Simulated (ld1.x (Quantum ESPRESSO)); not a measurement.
**Ti: generating and testing a PAW potential**

Aim: build the potential from the settings below, then test how well it stands in for the atom: other configurations, scattering, ghost states and the plane-wave cutoff that it needs.

Method: ld1.x (Quantum ESPRESSO) 7.5, BLYP, scalar-relativistic.

### Step 1. Settings

The settings as typed:

```json
{
 "element": "titanium (Ti, Z = 22)",
 "type": "PAW",
 "frozen core": "[Ne]",
 "valence charge": "12",
 "reference configuration": "3s2 3p6 3d2 4s1 4p0 (charge +1)",
 "partial waves": "3s (bound): rcut 1.35, rcutus 1.50 bohr; 4s (bound): rcut 1.35, rcutus 1.50 bohr; 3p (bound): rcut 1.55, rcutus 1.75 bohr; 4p (bound, empty): rcut 1.55, rcutus 1.75 bohr; 3d (bound): rcut 1.35, rcutus 1.50 bohr; 3d channel at -0.3 Ry: rcut 1.35, rcutus 1.50 bohr",
 "local potential": "all-electron potential smoothed inside 1.20 bohr (lloc = -1)",
 "core correction": "a·sin(br)/r model core inside 1.15 bohr",
 "augmentation charge": "PSQ, inside the norm-conserving radii"
}
```

The outer shells as boxes (Hund's rule for the drawing; the calculation is spin-unpolarised):

```
[Ne] core
3s [↑↓]
3p [↑↓][↑↓][↑↓]
3d [↑ ][↑ ][  ][  ][  ]
4s [↑ ]
4p [  ][  ][  ]
```

The nodes and maxima of the atom's own shells, from an earlier all-electron run, set the scale for the radii.

All-electron outer shells of the reference configuration (BLYP, scalar-relativistic, ld1.x):

| shell | level (eV) | outermost node (bohr) | outermost maximum (bohr) |
| --- | --- | --- | --- |
| 2s | -544.18 | 0.09 | 0.27 |
| 2p | -451.72 | – | 0.22 |
| 3s | -69.68 | 0.40 | 0.87 |
| 3p | -45.98 | 0.37 | 0.90 |
| 3d | -11.31 | – | 0.97 |
| 4s | -10.39 | 1.24 | 2.74 |
| 4p | -6.61 | 1.37 | 3.35 |

### Step 2. Generation

The input, Ti.in:

```
 &input
   title='Ti', zed=22., rel=1, dft='BLYP', iswitch=3,
   config='[Ar] 3d2 4s1 4p0',
   nld=3, rlderiv=1.90, eminld=-7.0, emaxld=5.0, deld=0.02
 /
 &inputp
   pseudotype=3, lpaw=.true., tm=.true., lloc=-1, rcloc=1.20,
   nlcc=.true., rcore=1.15,
   which_augfun='PSQ', rmatch_augfun_nc=.true.,
   file_pseudopw='Ti.UPF', file_wfcaegen='ae.wfc', file_wfcncgen='nc.wfc', file_beta='beta', file_chi='chi', file_wfcusgen='us.wfc'
 /
6
3S  1  0   2.00   0.00  1.35  1.50  0.0
4S  2  0   1.00   0.00  1.35  1.50  0.0
3P  2  1   6.00   0.00  1.55  1.75  0.0
4P  3  1   0.00   0.00  1.55  1.75  0.0
3D  3  2   2.00   0.00  1.35  1.50  0.0
3D  3  2   0.00  -0.30  1.35  1.50  0.0
 &test
   configts(1)='3s2 3p6 3d2 4s1 4p0'
 /
```

Started as:

```console
ld1.x < Ti.in > Ti.out
```

What the program wrote to Ti.out (without the banner and most projector matrices):

```text
     Program LD1 v.7.5
     --------------------------- All-electron run ----------------------------

     Ti
     scalar relativistic calculation

     atomic number is 22.00
     dft =BLYP   lsd =0 sic =0 latt =0  beta=0.20 tr2=1.0E-14
     Exchange-correlation= BLYP
                           (   1   3   1   3   0   0   0)
     mesh =1177 r(mesh) = 100.37945 a.u. xmin = -7.00 dx = 0.01250
     1 Ry =  13.60569312 eV, c = 137.03599908

     n l     nl                  e(Ry)          e(Ha)          e(eV)
     1 0     1S 1( 2.00)      -358.5452      -179.2726     -4878.2555
     2 0     2S 1( 2.00)       -39.9965       -19.9982      -544.1799
     2 1     2P 1( 6.00)       -33.2010       -16.6005      -451.7223
     3 0     3S 1( 2.00)        -5.1216        -2.5608       -69.6827
     3 1     3P 1( 6.00)        -3.3796        -1.6898       -45.9823
     3 2     3D 1( 2.00)        -0.8311        -0.4155       -11.3073
     4 0     4S 1( 1.00)        -0.7633        -0.3816       -10.3846
     4 1     4P 1( 0.00)        -0.4858        -0.2429        -6.6099

     final scf error:  7.1E-15 reached in  33 iterations

     Etot =   -1707.132993 Ry,    -853.566497 Ha,  -23226.727628 eV

     Ekin =    1721.618161 Ry,     860.809081 Ha,   23423.808379 eV
     Encl =   -4047.033970 Ry,   -2023.516985 Ha,  -55062.702250 eV
     Eh   =     702.350715 Ry,     351.175357 Ha,    9555.968293 eV
     Exc  =     -84.067900 Ry,     -42.033950 Ha,   -1143.802049 eV

     normalization and overlap integrals

     s(1S/1S) =  1.000000  <r> =   0.0696  <r2> =    0.0065  r(max) =   0.0455
     s(2S/2S) =  1.000000  <r> =   0.3250  <r2> =    0.1250  r(max) =   0.2682
     s(2P/2P) =  1.000000  <r> =   0.2899  <r2> =    0.1037  r(max) =   0.2196
     s(3S/3S) =  1.000000  <r> =   1.0072  <r2> =    1.1711  r(max) =   0.8685
     s(3P/3P) =  1.000000  <r> =   1.0860  <r2> =    1.3910  r(max) =   0.9016
     s(3D/3D) =  1.000000  <r> =   1.5251  <r2> =    3.0568  r(max) =   0.9719
     s(4S/4S) =  1.000000  <r> =   3.1778  <r2> =   11.4978  r(max) =   2.7427
     s(4P/4P) =  1.000000  <r> =   3.9401  <r2> =   17.7688  r(max) =   3.3500

     ------------------------ End of All-electron run ------------------------

     --------------------- Generating PAW atomic setup --------------------

      Generating local potential from pseudized AE potential:
      Matching radius rcloc =   1.2000

      Local pseudo, rcloc= 1.202 Estimated cut-off energy=    16.75 Ry

      Computing core charge for nlcc:

       r > 1.16 : true rho core
       r < 1.16 : rho core = a sin(br)/r    a=   0.03  b=   2.52

      Integrated core pseudo-charge :   0.02
      Wfc-us  3S rcutus= 1.505  Estimated cut-off energy=    23.28 Ry
      Wfc-us  4S rcutus= 1.505  Estimated cut-off energy=    46.18 Ry
      Wfc-us  3P rcutus= 1.749  Estimated cut-off energy=    27.44 Ry
      Wfc-us  4P rcutus= 1.749  Estimated cut-off energy=    51.35 Ry
      Wfc-us  3D rcutus= 1.505  Estimated cut-off energy=    50.18 Ry
      Wfc-us  3D rcutus= 1.505  Estimated cut-off energy=    52.57 Ry

     Required augmentation: PSQ   radius:    1.750000

     Q pseudized with Bessel functions
     Expected ecutrho=     215.7584 due to l1=  2   l2=  2

     Estimated PAW energy = -183.208536 Ryd

     The PAW screened D coefficients
     8.69075     3.54815     0.00000     0.00000     0.00000     0.00000
     3.54815     1.36166     0.00000     0.00000     0.00000     0.00000
     0.00000     0.00000    -0.50933     0.67523     0.00000     0.00000
     0.00000     0.00000     0.67523     0.26886     0.00000     0.00000
     0.00000     0.00000     0.00000     0.00000    -0.74518    -0.48996
     0.00000     0.00000     0.00000     0.00000    -0.48996    -0.31825

     The PAW descreened D coefficients (US)
     2.11646     0.26589     0.00000     0.00000     0.00000     0.00000
     0.26589    -0.07094     0.00000     0.00000     0.00000     0.00000
     0.00000     0.00000     4.49600     0.07277     0.00000     0.00000
     0.00000     0.00000     0.07277    -1.08911     0.00000     0.00000
     0.00000     0.00000     0.00000     0.00000     2.58406     1.86835
     0.00000     0.00000     0.00000     0.00000     1.86835     2.90797

     ------------------- End of pseudopotential generation -------------------

     [... the all-electron block is printed once more ...]


     Computing logarithmic derivative in   1.89691
     Message from routine run_pseudo:
     Warning: convergence not achieved
     Computing logarithmic derivative in   1.89691
     Computing the partial wave expansion
     R is outside the sphere for l=    0 j= 0.00
     R is outside the sphere for l=    0 j= 0.00
     R is outside the sphere for l=    1 j= 0.00
     R is outside the sphere for l=    1 j= 0.00
     R is outside the sphere for l=    2 j= 0.00
     R is outside the sphere for l=    2 j= 0.00

     ---------------------- Testing the pseudopotential ----------------------

     Ti
     scalar relativistic calculation

     atomic number is 22.00   valence charge is 12.00
     dft = SLA  LYP  B88  BLYP   lsd =0 sic =0 latt =0  beta=0.20 tr2=1.0E-14
     mesh =1177 r(mesh) = 100.37945 xmin = -7.00 dx = 0.01250

     n l     nl             e AE (Ry)        e PS (Ry)    De AE-PS (Ry)
     1 0     3S   1( 2.00)       -5.12159       -5.12156       -0.00003
     2 1     3P   1( 6.00)       -3.37963       -3.37961       -0.00002
     3 2     3D   1( 2.00)       -0.83107       -0.83105       -0.00002
     2 0     4S   1( 1.00)       -0.76326       -0.76325       -0.00001
     3 1     4P   1( 0.00)       -0.48582       -0.48581       -0.00001

     eps = 1.5E-12  iter =201

     Etot =   -1707.132993 Ry,    -853.566497 Ha,  -23226.727628 eV
     Etotps =  -183.208529 Ry,     -91.604264 Ha,   -2492.679017 eV

     Ekin =     136.891200 Ry,      68.445600 Ha,    1862.499655 eV
     Encl =    -322.927262 Ry,    -161.463631 Ha,   -4393.649225 eV
     Ehrt =      86.895508 Ry,      43.447754 Ha,    1182.273617 eV
     Ecxc =     -84.067975 Ry,     -42.033987 Ha,   -1143.803065 eV
     (Ecc =      -0.004709 Ry,      -0.002355 Ha,      -0.064074 eV)

     ---------------------- End of pseudopotential test ----------------------
```

Run time: 4.6 s. Hardware: 1 thread, shared host. This counts the later configuration tests of the new file too.

All-electron and pseudo partial waves u(r) = r·R(r), from the program's wave files:

```
r (bohr)    4s AE    4s PS    4p AE    4p PS
   0.088  -0.0074  -0.1200  -0.0947   0.0159
   0.175   0.1581  -0.2302  -0.1403   0.0606
   0.262   0.1607  -0.3244  -0.0970   0.1275
   0.350   0.0583  -0.3975  -0.0104   0.2080
   0.438  -0.0714  -0.4445   0.0807   0.2897
   0.525  -0.1818  -0.4639   0.1554   0.3604
   0.612  -0.2565  -0.4575   0.2074   0.4118
   0.700  -0.2927  -0.4275   0.2359   0.4376
   0.788  -0.2932  -0.3785   0.2425   0.4348
   0.875  -0.2656  -0.3160   0.2313   0.4053
   0.962  -0.2175  -0.2445   0.2064   0.3538
   1.050  -0.1550  -0.1673   0.1710   0.2861
   1.138  -0.0843  -0.0885   0.1287   0.2104
   1.225  -0.0106  -0.0114   0.0824   0.1345
   1.312   0.0635   0.0637   0.0339   0.0625
   1.400   0.1366   0.1367  -0.0161  -0.0033
   1.487   0.2053   0.2053  -0.0652  -0.0610
   1.575   0.2700   0.2700  -0.1137  -0.1129
   1.662   0.3288   0.3288  -0.1599  -0.1598
   1.750   0.3826   0.3826  -0.2043  -0.2043
   1.838   0.4304   0.4304  -0.2463  -0.2463
   1.925   0.4720   0.4720  -0.2850  -0.2850
   2.012   0.5080   0.5080  -0.3210  -0.3210
   2.100   0.5389   0.5389  -0.3545  -0.3545
   2.188   0.5648   0.5648  -0.3851  -0.3851
   2.275   0.5855   0.5855  -0.4124  -0.4124
```

### Step 3. Transferability test

The input, Ti.test.in:

```
 &input
   title='Ti', zed=22., rel=1, dft='BLYP', iswitch=2,
   config='[Ar] 3d2 4s1 4p0'
 /
 &test
   file_pseudo='Ti.UPF', nconf=8,
   configts(1)='3s2 3p6 3d2 4s1 4p0',
   configts(2)='3s2 3p6 3d2 4s2 4p0',
   configts(3)='3s2 3p6 3d2 4s0 4p0',
   configts(4)='3s2 3p6 3d1 4s0 4p0',
   configts(5)='3s2 3p6 3d3 4s0 4p0',
   configts(6)='3s2 3p6 3d2 4s1 4p1',
   configts(7)='3s2 3p6 3d0 4s0 4p0',
   configts(8)='3s2 3p6 3d2 4s0 4p2'
 /
```

Started as:

```console
ld1.x < Ti.test.in > Ti.test.out
```

Ti.test.out, the pseudopotential blocks, each with the warnings that came before it:

```text
     Warning: convergence not achieved
     ---------------------- Testing the pseudopotential ----------------------

     Ti
     scalar relativistic calculation

     atomic number is 22.00   valence charge is 12.00
     dft =SLA  LYP  B88  BLYP   lsd =0 sic =0 latt =0  beta=0.20 tr2=1.0E-14
     mesh =1177 r(mesh) = 100.37945 xmin = -7.00 dx = 0.01250

     n l     nl             e AE (Ry)        e PS (Ry)    De AE-PS (Ry)
     1 0     3S   1( 2.00)       -5.12159       -5.12156       -0.00003
     2 1     3P   1( 6.00)       -3.37963       -3.37961       -0.00002
     3 2     3D   1( 2.00)       -0.83107       -0.83105       -0.00002
     2 0     4S   1( 1.00)       -0.76326       -0.76325       -0.00001
     3 1     4P   1( 0.00)       -0.48582       -0.48581       -0.00001

     eps = 3.5E-14  iter =201

     Etot =   -1707.132993 Ry,    -853.566497 Ha,  -23226.727628 eV
     Etotps =  -183.208529 Ry,     -91.604264 Ha,   -2492.679017 eV

     Ekin =     136.891200 Ry,      68.445600 Ha,    1862.499655 eV
     Encl =    -322.927262 Ry,    -161.463631 Ha,   -4393.649225 eV
     Ehrt =      86.895508 Ry,      43.447754 Ha,    1182.273617 eV
     Ecxc =     -84.067975 Ry,     -42.033987 Ha,   -1143.803065 eV
     (Ecc =      -0.004709 Ry,      -0.002355 Ha,      -0.064074 eV)

     ---------------------- End of pseudopotential test ----------------------

     Warning: convergence not achieved
     ---------------------- Testing the pseudopotential ----------------------

     Ti
     [...]
     n l     nl             e AE (Ry)        e PS (Ry)    De AE-PS (Ry)
     1 0     3S   1( 2.00)       -4.58133       -4.58102       -0.00031
     2 1     3P   1( 6.00)       -2.83934       -2.83912       -0.00022
     3 2     3D   1( 2.00)       -0.30401       -0.30390       -0.00011
     2 0     4S   1( 2.00)       -0.31868       -0.31869        0.00000
     3 1     4P   1( 0.00)       -0.09839       -0.09839       -0.00000

     eps = 5.0E-13  iter =201

     Etot =   -1707.668570 Ry,    -853.834285 Ha,  -23234.014519 eV
     Etotps =  -183.744142 Ry,     -91.872071 Ha,   -2499.966411 eV
     dEtot_ae =      -0.535577 Ry
     dEtot_ps =      -0.535614 Ry,   Delta E=       0.000037 Ry

     [...]
     ---------------------- End of pseudopotential test ----------------------

     Warning: convergence not achieved
     ---------------------- Testing the pseudopotential ----------------------

     Ti
     [...]
     n l     nl             e AE (Ry)        e PS (Ry)    De AE-PS (Ry)
     1 0     3S   1( 2.00)       -5.76076       -5.76094        0.00017
     2 1     3P   1( 6.00)       -4.01724       -4.01737        0.00013
     3 2     3D   1( 2.00)       -1.44738       -1.44743        0.00005
     2 0     4S   1( 0.00)       -1.26038       -1.26038        0.00000
     3 1     4P   1( 0.00)       -0.92930       -0.92937        0.00006

     eps = 3.0E-13  iter =201

     Etot =   -1706.124737 Ry,    -853.062369 Ha,  -23213.009606 eV
     Etotps =  -182.200212 Ry,     -91.100106 Ha,   -2478.960178 eV
     dEtot_ae =       1.008256 Ry
     dEtot_ps =       1.008316 Ry,   Delta E=      -0.000060 Ry

     [...]
     ---------------------- End of pseudopotential test ----------------------
```

5 tests gave no usable energy difference (3s2 3p6 3d1 4s0 4p0; 3s2 3p6 3d3 4s0 4p0; 3s2 3p6 3d2 4s1 4p1; 3s2 3p6 3d0 4s0 4p0; others); the test run stopped with "negative rho".

Energies count from the reference configuration 3s2 3p6 3d2 4s1 4p0; the error is all-electron less pseudo. A star marks tests that logged a warning.

| valence configuration | charge | ΔE all-electron (eV) | error AE − PS (meV) |
| --- | --- | --- | --- |
| 3s2 3p6 3d2 4s2 4p0 * | 0 | -7.287 | +0.5 |
| 3s2 3p6 3d2 4s0 4p0 * | +2 | 13.718 | -0.8 |

### Step 4. Scattering by logarithmic derivatives

Taken from the files of the generation run. The phase is arctan(r·u′/u) with u = r·R, unwrapped, with energies in Ry. A pole is an energy at which the radial function vanishes at the test radius. The pseudo phase is shifted by a multiple of π to meet the all-electron one at the reference energy. Levels narrower than the energy grid can be missing from the poles. Left out: p, where the overlap operator is not positive , so their phases aren't trusted. The last column is the largest difference on the grid between −1 and +1 Ry.

| channel | radius (bohr) | reference (Ry) | poles AE | poles PS | window around the reference with phases within 0.05 rad (Ry) | largest difference near zero (rad) |
| --- | --- | --- | --- | --- | --- | --- |
| s | 1.90 | -0.76 | -4.74 | -4.74 | the whole range | 0.001 |
| d | 1.90 | -0.83 | 0.14 | 0.14 | below 3.9 | 0.000 |

Phases (rad) along the scan:

```
E (Ry)    s AE    s PS    d AE    d PS
 -7.00   1.272   1.272   1.360   1.360
 -6.48   1.215   1.215   1.351   1.351
 -5.96   1.071   1.071   1.340   1.340
 -5.44  -0.013  -0.013   1.327   1.327
 -4.92  -1.484  -1.484   1.311   1.311
 -4.40  -1.661  -1.661   1.291   1.291
 -3.88  -1.731  -1.731   1.266   1.266
 -3.36  -1.778  -1.777   1.232   1.232
 -2.84  -1.817  -1.817   1.182   1.182
 -2.32  -1.858  -1.858   1.099   1.099
 -1.80  -1.904  -1.904   0.927   0.927
 -1.28  -1.961  -1.961   0.382   0.382
 -0.76  -2.038  -2.038  -0.926  -0.926
 -0.24  -2.150  -2.150  -1.431  -1.431
  0.28  -2.330  -2.329  -1.607  -1.607
  0.80  -2.639  -2.638  -1.707  -1.707
  1.32  -3.139  -3.137  -1.787  -1.788
  1.84  -3.685  -3.681  -1.869  -1.870
  2.36  -4.052  -4.048  -1.972  -1.974
  2.88  -4.264  -4.260  -2.125  -2.131
  3.40  -4.392  -4.388  -2.394  -2.413
  3.92  -4.476  -4.472  -2.912  -2.963
  4.44  -4.535  -4.532  -3.605  -3.672
  4.96  -4.580  -4.576  -4.061  -4.110
```

### Step 5. Plane-wave convergence, by spherical Bessel functions

This step uses the generator's waves and projectors in a separate script. Basis: spherical Bessel functions vanishing at 20 bohr, q² up to the cutoff; potential fixed at the reference.

No cutoffs are read. The overlap operator is not positive in p (lowest eigenvalue -0.567), so the test is not defined there. The ghost test is not conclusive.

### Step 6. Results

| quantity | value |
| --- | --- |
| cutoffs | not determined |
| bound ghosts | not determined |
| largest test error (AE − PS) | -0.8 meV, for 3s2 3p6 3d2 4s0 4p0 (one of 3 tests with a warning) (5 tests unsolved) |
| largest phase difference near zero energy, channels read | 0.001 rad |
| lowest eigenvalue of the overlap (Bessel basis) | -0.567 (p) |
| density cutoff estimated by the generator | 216 Ry |

What this shows: The overlap operator is not positive definite in p, so a plane-wave run would break down once the basis is large enough. The worst unpolarised test, 3s2 3p6 3d2 4s0 4p0, is off by 0.8 meV on 13.7 eV; by total energies transferability rates as very good where solved. The test run broke off, so later configurations gave nothing; the verdict rests on few tests. No cutoffs are read. Ghosts could not be judged. Near zero energy the phases of the channels with partial waves that could be evaluated agree within 0.001 rad. All of this concerns the isolated atom, not yet a solid.
